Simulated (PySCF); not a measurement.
# One shape, several levels: C16H21B (SMILES C=C(C)[C@]12C[C@](B3/C=C\C=C/[C@H](C)/C=C\3)(C1)C2)

Aim: a comparison of 3 runs (UBP86-D4/LANL2DZ, UBP86/LANL2DZ, r2SCAN50-D4/6-311+G*) of C16H21B. 

The results are computed with PySCF 2.14.0.

## (1) The structure to begin with

The species is C16H21B (38 atoms), meant as a singlet with charge 0. As SMILES, `C=C(C)[C@]12C[C@](B3/C=C\C=C/[C@H](C)/C=C\3)(C1)C2`. Geometry: relaxed at GFN2-xTB. This is one conformer, not always the lowest.

Some bond lengths: C1–C2 1.325 Å, C2–C3 1.499 Å, C2–C4 1.482 Å, C4–C5 1.536 Å, C5–C6 1.559 Å, C6–B7 1.573 Å, B7–C8 1.543 Å, C8–C9 1.352 Å, C9–C10 1.440 Å, C10–C11 1.337 Å, C11–C12 1.495 Å, C12–C13 1.524 Å, C12–C14 1.500 Å, B7–C15 1.544 Å, C14–C15 1.337 Å, C4–C16 1.541 Å. Some angles: C1–C2–C3 123.2°, C1–C2–C4 121.7°, C3–C2–C4 115.2°, C2–C4–C5 127.8°, C2–C4–C16 127.1°, C2–C4–C17 127.0°, C5–C4–C16 87.1°, C5–C4–C17 87.2°, C16–C4–C17 87.0°, C4–C5–C6 75.2°.

## (2) A single-point energy at UBP86-D4/LANL2DZ (sfX2C, density fitting, ddCOSMO carbontetrachloride) (run 1)

Contents of job.py:

```python
from pyscf import gto, dft, solvent

mol = gto.M(
    atom='''
C     -8.903785     2.097993     2.115851
C     -7.899943     0.736653     0.270420
C     -9.439730    -0.471506    -1.777420
C     -5.138260     0.306532     0.095167
C     -3.081539     1.183214     1.945568
C     -1.625618    -0.259081    -0.169603
B      1.320673    -0.650727    -0.246080
C      2.353295    -2.805922     1.424570
C      4.537270    -4.128522     1.312585
C      6.791978    -3.630277    -0.126253
C      7.881840    -1.385547    -0.526761
C      6.859781     1.075991     0.411015
C      8.937781     2.982536     0.995149
C      5.215153     1.868561    -1.757483
C      2.830659     1.085308    -2.039846
C     -3.762917    -2.259886     0.012245
C     -3.362824     1.154434    -2.055587
H     -7.752394     2.942719     3.565006
H    -10.909540     2.420399     2.248264
H     -8.830407     0.218037    -3.619166
H     -9.171824    -2.512996    -1.749773
H    -11.437548    -0.059073    -1.539012
H     -2.731335     3.206336     2.066132
H     -3.078269     0.322690     3.813524
H      0.973606    -3.614687     2.716557
H      4.655813    -5.876973     2.389143
H      7.771064    -5.305123    -0.787279
H      9.613868    -1.284749    -1.609272
H      5.689757     0.744117     2.080966
H     10.104082     3.322120    -0.665014
H     10.144579     2.284603     2.506117
H      8.115278     4.769801     1.590696
H      6.119292     3.074112    -3.145808
H      1.824360     1.823794    -3.668204
H     -3.848749    -3.396443     1.724659
H     -4.054029    -3.428152    -1.656043
H     -3.076191     3.181940    -2.252780
H     -3.635323     0.267718    -3.892250
''',
    spin=0,
    basis='lanl2dz',
    max_memory=9920,
    unit='bohr',
    verbose=4,
    symmetry=True,
)

mf = dft.UKS(mol, xc='bp86')
mf = mf.sfx2c1e()
mf = mf.density_fit()
mf = mf.ddCOSMO()
mf.with_solvent.eps = 2.228  # carbontetrachloride
mf.disp = 'd4'
mf.kernel()

etot = mf.e_tot
print('E(%s) = %.9f' % ('BP86', etot))
```

Started as:

```bash
$ OMP_NUM_THREADS=8 python job.py
```

The log of the run:

```text
PySCF version 2.14.0

[... 116 lines left out ...]
WARN: Even tempered Gaussians are generated as DF auxbasis for  H B C
[... 11 lines left out ...]
Solvent Energy = -0.00831637828771784
[... 11 lines left out ...]
Solvent Energy = -0.00311610508570293
[... 11 lines left out ...]
Solvent Energy = -0.00263684424560724
[... 11 lines left out ...]
Solvent Energy = -0.0028425372364471
[... 11 lines left out ...]
Solvent Energy = -0.0028446382488393
[... 11 lines left out ...]
Solvent Energy = -0.00284485669521108
[... 11 lines left out ...]
Solvent Energy = -0.00284466802204562
[... 7 lines left out ...]
converged SCF energy = -647.252017674556  <S^2> = 2.7029756e-10  2S+1 = 1
E(BP86) = -647.252017675
```

Run time: 83 s. Hardware: 8 threads of Arm Neoverse V1, shared host; peak memory 0.86 GiB.

## (3) A single-point energy at UBP86/LANL2DZ (sfX2C, density fitting, ddCOSMO carbontetrachloride) (run 2)

Contents of calc.py:

```python
from pyscf import gto, dft, solvent

molecule = gto.Mole()
molecule.atom = '''
C     -8.903785     2.097993     2.115851
C     -7.899943     0.736653     0.270420
C     -9.439730    -0.471506    -1.777420
C     -5.138260     0.306532     0.095167
C     -3.081539     1.183214     1.945568
C     -1.625618    -0.259081    -0.169603
B      1.320673    -0.650727    -0.246080
C      2.353295    -2.805922     1.424570
C      4.537270    -4.128522     1.312585
C      6.791978    -3.630277    -0.126253
C      7.881840    -1.385547    -0.526761
C      6.859781     1.075991     0.411015
C      8.937781     2.982536     0.995149
C      5.215153     1.868561    -1.757483
C      2.830659     1.085308    -2.039846
C     -3.762917    -2.259886     0.012245
C     -3.362824     1.154434    -2.055587
H     -7.752394     2.942719     3.565006
H    -10.909540     2.420399     2.248264
H     -8.830407     0.218037    -3.619166
H     -9.171824    -2.512996    -1.749773
H    -11.437548    -0.059073    -1.539012
H     -2.731335     3.206336     2.066132
H     -3.078269     0.322690     3.813524
H      0.973606    -3.614687     2.716557
H      4.655813    -5.876973     2.389143
H      7.771064    -5.305123    -0.787279
H      9.613868    -1.284749    -1.609272
H      5.689757     0.744117     2.080966
H     10.104082     3.322120    -0.665014
H     10.144579     2.284603     2.506117
H      8.115278     4.769801     1.590696
H      6.119292     3.074112    -3.145808
H      1.824360     1.823794    -3.668204
H     -3.848749    -3.396443     1.724659
H     -4.054029    -3.428152    -1.656043
H     -3.076191     3.181940    -2.252780
H     -3.635323     0.267718    -3.892250
'''
molecule.symmetry = True
molecule.max_memory = 9920
molecule.basis = 'lanl2dz'
molecule.verbose = 4
molecule.unit = 'bohr'
molecule.build()

mf = dft.UKS(molecule)
mf.xc = 'bp86'
mf = mf.x2c()
mf = mf.density_fit()
mf = mf.ddCOSMO()
mf.with_solvent.eps = 2.228  # carbontetrachloride
mf.kernel()

etot = mf.e_tot
print('E(%s) = %.9f' % ('BP86', etot))
```

Started as:

```bash
$ OMP_NUM_THREADS=8 python calc.py
```

The log of the run:

```text
PySCF version 2.14.0

[... 116 lines left out ...]
WARN: Even tempered Gaussians are generated as DF auxbasis for  C H B
[... 9 lines left out ...]
Solvent Energy = -0.00831637828771774
[... 11 lines left out ...]
Solvent Energy = -0.00311610508570705
[... 11 lines left out ...]
Solvent Energy = -0.00263684424560792
[... 11 lines left out ...]
Solvent Energy = -0.00284253723645086
[... 11 lines left out ...]
Solvent Energy = -0.00284463824883886
[... 11 lines left out ...]
Solvent Energy = -0.00284485669521528
[... 11 lines left out ...]
Solvent Energy = -0.00284466802204929
[... 7 lines left out ...]
converged SCF energy = -647.1896028204  <S^2> = 2.7029046e-10  2S+1 = 1
E(BP86) = -647.189602820
```

Wall time 84 s (8 threads of Arm Neoverse V1, shared host); peak memory 0.86 GiB.

## (4) The charge distribution at r2SCAN50-D4/6-311+G(d) (density fitting, Cartesian functions) (run 3)

Contents of job.py:

```python
# C=C(C)[C@]12C[C@](B3/C=C\C=C/[C@H](C)/C=C\3)(C1)C2
import numpy
from pyscf import gto, scf, dft, lo

molecule = gto.Mole()
molecule.atom = '''
C
C 1 1.324694
C 2 1.499005 1 123.15471
C 2 1.481943 1 121.67566 3 179.93865
C 4 1.535768 2 127.77562 1 2.94094
C 5 1.558503 4 75.19623 2 -179.88415
B 6 1.573345 5 124.94961 4 -179.90134
C 7 1.543007 6 115.6937 5 80.42793
C 8 1.352414 7 131.3024 6 158.52337
C 9 1.439732 8 129.53793 7 12.75989
C 10 1.337366 9 127.14612 8 40.33358
C 11 1.495167 10 124.41721 9 -2.23061
C 12 1.524013 11 112.5229 10 148.61139
C 12 1.500043 11 101.51092 10 -90.46661
C 14 1.336529 12 123.13188 11 84.76725
C 4 1.541437 2 127.06494 1 123.31287
C 4 1.542518 2 127.02367 1 -117.50592
H 1 1.076627 2 121.59696 4 -0.1483
H 1 1.077306 18 116.45456 2 -179.97077
H 3 1.089485 2 110.05871 1 121.28954
H 3 1.089671 20 107.79114 2 -120.00003
H 3 1.08684 20 108.93345 21 -118.02811
H 5 1.088383 4 117.0766 2 -67.82238
H 5 1.088328 23 110.98114 4 -137.89577
H 8 1.087954 9 113.41744 10 -178.76013
H 9 1.088371 8 117.79193 25 3.8175
H 10 1.084577 11 117.95011 12 -175.89982
H 11 1.082153 10 119.53266 27 4.62405
H 12 1.093213 11 109.46368 28 -155.23629
H 13 1.088577 12 110.7736 29 -179.84218
H 13 1.087906 30 108.44364 12 121.24642
H 13 1.087778 31 108.48861 30 -117.64691
H 14 1.084267 15 121.55473 7 179.17169
H 15 1.085723 14 116.11386 33 -3.82736
H 16 1.088548 4 116.3209 2 -67.3332
H 16 1.088714 35 110.81667 4 -137.14175
H 17 1.088592 4 116.24983 2 67.4766
H 17 1.088852 37 110.95418 4 136.82026
'''
molecule.max_memory = 9920
molecule.spin = 0
molecule.cart = True
molecule.verbose = 3
molecule.charge = 0
molecule.basis = '6-311+g*'
molecule.build()

ks = dft.RKS(molecule, xc='r2scan50')
ks = ks.density_fit()
ks.disp = 'd4'
ks.kernel()

energy = ks.e_tot
print(f'total energy: {energy:.8f} hartree')
ks.analyze()
quad = ks.quad_moment()
occ = ks.mo_coeff[:, ks.mo_occ > 0]
iaos = lo.vec_lowdin(lo.iao.iao(molecule, occ), ks.get_ovlp())
c = iaos.T @ ks.get_ovlp() @ occ
pop_iao, q_iao = scf.hf.mulliken_pop(lo.iao.reference_mol(molecule), (c * ks.mo_occ[ks.mo_occ > 0]) @ c.T, numpy.eye(c.shape[0]), verbose=0)
print('IAO charges', numpy.round(q_iao, 4))
```

Started as:

```bash
$ OMP_NUM_THREADS=8 python job.py
```

The log of the run:

```text
converged SCF energy = -646.708752247698
[... 33 lines left out ...]
MO #32  energy= -0.62573489669507  occ= 2
[... 52 lines left out ...]
MO #85  energy= 0.117730387631322  occ= 0
[... 52 lines left out ...]
MO #138 energy= 0.294170151093193  occ= 0
[... 52 lines left out ...]
MO #191 energy= 0.652587874376753  occ= 0
[... 52 lines left out ...]
MO #244 energy= 0.947739123879069  occ= 0
[... 52 lines left out ...]
MO #297 energy= 1.754492763858     occ= 0
[... 52 lines left out ...]
MO #350 energy= 2.62817570730546   occ= 0
[... 52 lines left out ...]
MO #403 energy= 3.50303001109306   occ= 0
[... 93 lines left out ...]
Dipole moment(X, Y, Z, Debye):  1.15944, -0.12879, -1.64365
[... 2 lines left out ...]
IAO charges [-0.35    0.0202 -0.4244  0.0507 -0.2546 -0.0692  0.2048 -0.2844 -0.089
 -0.1749 -0.1082 -0.116  -0.4205 -0.0738 -0.2903 -0.2611 -0.2664  0.1458
  0.1429  0.1481  0.1485  0.1453  0.1216  0.1202  0.1419  0.149   0.1541
  0.1476  0.1523  0.1343  0.1469  0.1471  0.1407  0.1485  0.1182  0.118
  0.1203  0.116 ]
```

It took 3.5 min on 8 threads of Arm Neoverse V1, shared host; peak memory 4.7 GiB.

## (5) All runs side by side

| run | level | task | Cartesian functions | energy (Eh) | dipole moment (D) | HOMO energy (eV) | LUMO energy (eV) | wall time |
| --- | --- | --- | --- | --- | --- | --- | --- | --- |
| 1 | UBP86-D4/LANL2DZ (sfX2C, density fitting, ddCOSMO carbontetrachloride) | energy | no | -647.252018 | 2.39 | -5.73 | -2.31 | 83 s |
| 2 | UBP86/LANL2DZ (sfX2C, density fitting, ddCOSMO carbontetrachloride) | energy | no | -647.189603 | 2.39 | -5.73 | -2.31 | 84 s |
| 3 | r2SCAN50-D4/6-311+G* (density fitting, Cartesian functions) | properties | yes | -646.708752 | 2.02 | -7.83 | -0.81 | 3.5 min |

## (6) Results

```
                quantity          value
     run 3: total energy  -646.70875 Eh
    run 3: dipole moment         2.02 D
      run 3: HOMO energy       -7.83 eV
      run 3: LUMO energy       -0.81 eV
    run 3: HOMO–LUMO gap        7.03 eV
run 3: dispersion energy  -44.38 kJ/mol
```

**Reading.** The dipole moment (its size) runs from 2.02 D (r2SCAN50-D4/6-311+G*) to 2.39 D (UBP86-D4/LANL2DZ). The two ends differ in method and basis and solvent and Hamiltonian. The HOMO–LUMO gap runs from 3.43 eV (UBP86/LANL2DZ) to 7.03 eV (r2SCAN50-D4/6-311+G*). Totals of different functionals can't be ranked against each other. All runs together took 6.3 min, the longest 3.5 min.
